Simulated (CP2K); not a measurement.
# CH3GaO (SMILES O=[CH][GaH2]) at GFN1-xTB

What is the energy change on altering one bond length of CH3GaO at GFN1-xTB? 

The calculation is run with CP2K 2026.2.

1 further run of the same task is left out (set aside as unsound or not needed).

### Step 1. Starting point

CH3GaO: 6 atoms, total charge 0, spin state singlet. SMILES: `O=[CH][GaH2]`. Geometry: a GFN2-xTB relaxation, a rough one for these elements and not checked as a minimum.

Bond lengths: O1–C2 1.211 Å, C2–Ga3 2.075 Å, C2–H4 1.113 Å, Ga3–H5 1.576 Å, Ga3–H6 1.611 Å. Angles: O1–C2–Ga3 104.9°, O1–C2–H4 118.9°, Ga3–C2–H4 136.2°, C2–Ga3–H5 106.8°, C2–Ga3–H6 131.3°, H5–Ga3–H6 121.9°.

### Step 2. Energy and gradient at GFN1-xTB

File gas.inp:

```
&GLOBAL
 PROJECT_NAME gas
 RUN_TYPE ENERGY_FORCE
 PRINT_LEVEL MEDIUM
&END GLOBAL
&FORCE_EVAL
 METHOD QUICKSTEP
 &DFT
  &QS
   METHOD XTB
   EPS_DEFAULT 1.0E-10
   &XTB
    GFN_TYPE TBLITE
    &TBLITE
     METHOD GFN1
    &END TBLITE
    CHECK_ATOMIC_CHARGES F
   &END XTB
  &END QS
  &POISSON
   PERIODIC NONE
   POISSON_SOLVER ANALYTIC
  &END POISSON
  &SCF
   SCF_GUESS ATOMIC
   EPS_SCF 1.0E-06
   MAX_SCF 150
   ADDED_MOS 4
   &DIAGONALIZATION
    ALGORITHM STANDARD
   &END DIAGONALIZATION
   &MIXING
    METHOD DIRECT_P_MIXING
    ALPHA 0.4
   &END MIXING
   &SMEAR ON
    METHOD FERMI_DIRAC
    ELECTRONIC_TEMPERATURE [K] 300
   &END SMEAR
  &END SCF
  &PRINT
   &MOMENTS
    PERIODIC F
    REFERENCE COM
    MAX_MOMENT 1
   &END MOMENTS
   &MO ON
    ENERGIES T
    OCCUPATION_NUMBERS T
    NDIGITS 6
    &EACH
     QS_SCF 0
    &END EACH
    ADD_LAST NUMERIC
   &END MO
   &HIRSHFELD OFF
   &END HIRSHFELD
  &END PRINT
 &END DFT
 &SUBSYS
  &CELL
   ABC 11.3 12 8.7
   PERIODIC NONE
  &END CELL
  &COORD
   UNIT bohr
   O      0.8010171    -3.1827145    -0.6075658
   C     -0.9744184    -1.8594338    -0.0280435
   Ga     0.4831841     1.7779110     0.1269896
   H     -2.8519936    -2.7556931     0.2809267
   H      3.3746351     1.5763339    -0.5596613
   H     -0.8324244     4.4435776     0.7873544
  &END COORD
  &TOPOLOGY
   &CENTER_COORDINATES
   &END CENTER_COORDINATES
  &END TOPOLOGY
 &END SUBSYS
 &PRINT
  &FORCES ON
  &END FORCES
 &END PRINT
&END FORCE_EVAL
```

Command:

```bash
OMP_NUM_THREADS=1 cp2k.psmp -i gas.inp > gas.out 2>&1
```

What it wrote:

```text
CP2K| version string:                                       CP2K version 2026.2
[...]
 GLOBAL| Method name                                                        CP2K
[...]
 GLOBAL| Run type                                                   ENERGY_FORCE
[...]
                             - Atoms:                                          6
[...]
                             - Spherical basis functions:                     23
[...]
 Number of electrons:                                                         16
[...]
  *** SCF run converged in    14 steps ***
[...]
  Fermi energy:                                                -0.33769222802493
[...]
 TB_DIPOLE| Moment [Debye]         -1.78291947       1.97912745       0.66784882
 TB_DIPOLE| Derivative [a.u.]       0.00000000       0.00000000       0.00000000
[...]
 ENERGY| Total FORCE_EVAL ( QS ) energy [hartree]             -9.684494888424201
 FORCES| Atomic forces [hartree/bohr]
 FORCES|   Atom     x               y               z               |f|
 FORCES|      1  7.37381169E-03 -2.46060933E-02 -4.95794018E-03   2.61613092E-02
 FORCES|      2  2.71567568E-04  2.80998506E-02  3.71687252E-03   2.83459079E-02
 FORCES|      3 -3.15247368E-03  3.25994132E-03  1.13840278E-03   4.67560355E-03
 FORCES|      4 -1.36883942E-03 -3.33171726E-03 -1.48565738E-04   3.60501498E-03
 FORCES|      5 -5.30251928E-03  2.06328272E-03  1.48293856E-03   5.87987695E-03
 FORCES|      6  2.17845312E-03 -5.48526407E-03 -1.23170794E-03   6.02916946E-03
 FORCES| Sum     5.50774704E-17  3.72098186E-16  3.46944695E-18
 FORCES| Total atomic force                                       3.76168346E-16
[...]
```

Wall time 0.47 s (1 thread of Arm Neoverse N1, shared host); peak memory 0.14 GiB.

### Step 3. The distorted shape, same level

File mol.inp:

```
&FORCE_EVAL
  METHOD QUICKSTEP
  &DFT
    CHARGE 0
    MULTIPLICITY 1
    &QS
      METHOD XTB
      EPS_DEFAULT 1.0E-10
      &XTB
        GFN_TYPE TBLITE
        &TBLITE
          METHOD GFN1
        &END TBLITE
        CHECK_ATOMIC_CHARGES F
      &END XTB
    &END QS
    &POISSON
      PERIODIC NONE
      POISSON_SOLVER ANALYTIC
    &END POISSON
    &SCF
      SCF_GUESS ATOMIC
      EPS_SCF 1.0E-06
      MAX_SCF 150
      ADDED_MOS 4
      &DIAGONALIZATION
        ALGORITHM STANDARD
      &END DIAGONALIZATION
      &MIXING
        METHOD DIRECT_P_MIXING
        ALPHA 0.4
      &END MIXING
      &SMEAR ON
        METHOD FERMI_DIRAC
        ELECTRONIC_TEMPERATURE [K] 300
      &END SMEAR
    &END SCF
    &PRINT
      &MOMENTS
        PERIODIC F
        REFERENCE COM
        MAX_MOMENT 1
      &END MOMENTS
      &MO ON
        ENERGIES T
        OCCUPATION_NUMBERS T
        NDIGITS 6
        &EACH
          QS_SCF 0
        &END EACH
        ADD_LAST NUMERIC
      &END MO
      &HIRSHFELD OFF
      &END HIRSHFELD
    &END PRINT
  &END DFT
  &SUBSYS
    &CELL
      ABC [angstrom] 11.3 12.5 8.9
      PERIODIC NONE
    &END CELL
    &COORD
      UNIT bohr
      O      1.8663086    -3.9767056    -0.9552887
      C     -0.9744184    -1.8594338    -0.0280435
      Ga     0.4831841     1.7779110     0.1269896
      H     -2.8519936    -2.7556931     0.2809267
      H      3.3746351     1.5763339    -0.5596613
      H     -0.8324244     4.4435776     0.7873544
    &END COORD
    &TOPOLOGY
      &CENTER_COORDINATES
      &END CENTER_COORDINATES
    &END TOPOLOGY
  &END SUBSYS
  &PRINT
    &FORCES ON
    &END FORCES
  &END PRINT
&END FORCE_EVAL

&GLOBAL
  PROJECT mol
  RUN_TYPE ENERGY_FORCE
  PRINT_LEVEL MEDIUM
&END GLOBAL
```

Command:

```bash
OMP_NUM_THREADS=1 cp2k.psmp mol.inp > mol.out
```

What it wrote:

```text
CP2K| version string:                                       CP2K version 2026.2
[...]
 GLOBAL| Method name                                                        CP2K
[...]
 GLOBAL| Run type                                                   ENERGY_FORCE
[...]
                             - Atoms:                                          6
[...]
                             - Spherical basis functions:                     23
[...]
 Number of electrons:                                                         16
[...]
  *** SCF run converged in    28 steps ***
[...]
  Fermi energy:                                                -0.43407518077559
[...]
 TB_DIPOLE| Moment [Debye]         -3.29330810       3.89692541       1.26736520
 TB_DIPOLE| Derivative [a.u.]       0.00000000       0.00000000       0.00000000
[...]
 ENERGY| Total FORCE_EVAL ( QS ) energy [hartree]             -9.468789827725761
 FORCES| Atomic forces [hartree/bohr]
 FORCES|   Atom     x               y               z               |f|
 FORCES|      1 -1.29116803E-01  9.39497703E-02  4.18539250E-02   1.65074102E-01
 FORCES|      2  1.00872637E-01 -6.83879132E-02 -3.19962019E-02   1.25999812E-01
 FORCES|      3  1.52427181E-02 -3.72950820E-03 -3.93757194E-03   1.61788182E-02
 FORCES|      4  2.17968768E-02 -6.30275427E-03 -5.81051839E-03   2.34220125E-02
 FORCES|      5 -9.96223501E-03  2.69330838E-03  2.61890336E-03   1.06470039E-02
 FORCES|      6  1.16680633E-03 -1.82229029E-02 -2.72853612E-03   1.84629504E-02
 FORCES| Sum    -1.42681006E-16 -4.51028104E-17 -5.20417043E-18
 FORCES| Total atomic force                                       1.49730479E-16
[...]
```

It took 0.49 s on 1 thread of Arm Neoverse N1, shared host; peak memory 0.14 GiB.

### Step 4. Summary of results

Level: GFN1-xTB.

| quantity | value |
| --- | --- |
| first shape: total energy | -9.68449 Eh |
| first shape: dipole moment (from atomic charges alone) | 2.75 D |
| first shape: HOMO energy | -10.82 eV |
| first shape: LUMO energy | -8.29 eV |
| first shape: HOMO–LUMO gap | 2.53 eV |
| first shape: largest force on an atom | 1.458 eV/Å |
| distorted shape: total energy | -9.46879 Eh |
| distorted shape: dipole moment (from atomic charges alone) | 5.26 D |
| distorted shape: HOMO energy | -12.28 eV |
| distorted shape: LUMO energy | -11.34 eV |
| distorted shape: HOMO–LUMO gap | 0.93 eV |
| distorted shape: largest force on an atom | 8.488 eV/Å |
| energy change with the O1–C2 bond stretched from 1.211 to 1.938 Å | 5.870 eV |

**Reading.** With the O1–C2 bond stretched from 1.211 to 1.938 Å the energy rises by 5.87 eV (566 kJ/mol). The first shape isn't relaxed at this level, so the change isn't measured from a minimum. The largest force (first shape) is 1.46 eV/Å: the shape isn't a stationary point for this species at this level. The dipole (first shape) comes from point charges on the atoms alone, without atomic dipoles, so it is partial. The dipole (distorted shape) comes from point charges on the atoms alone, without atomic dipoles, so it is partial.
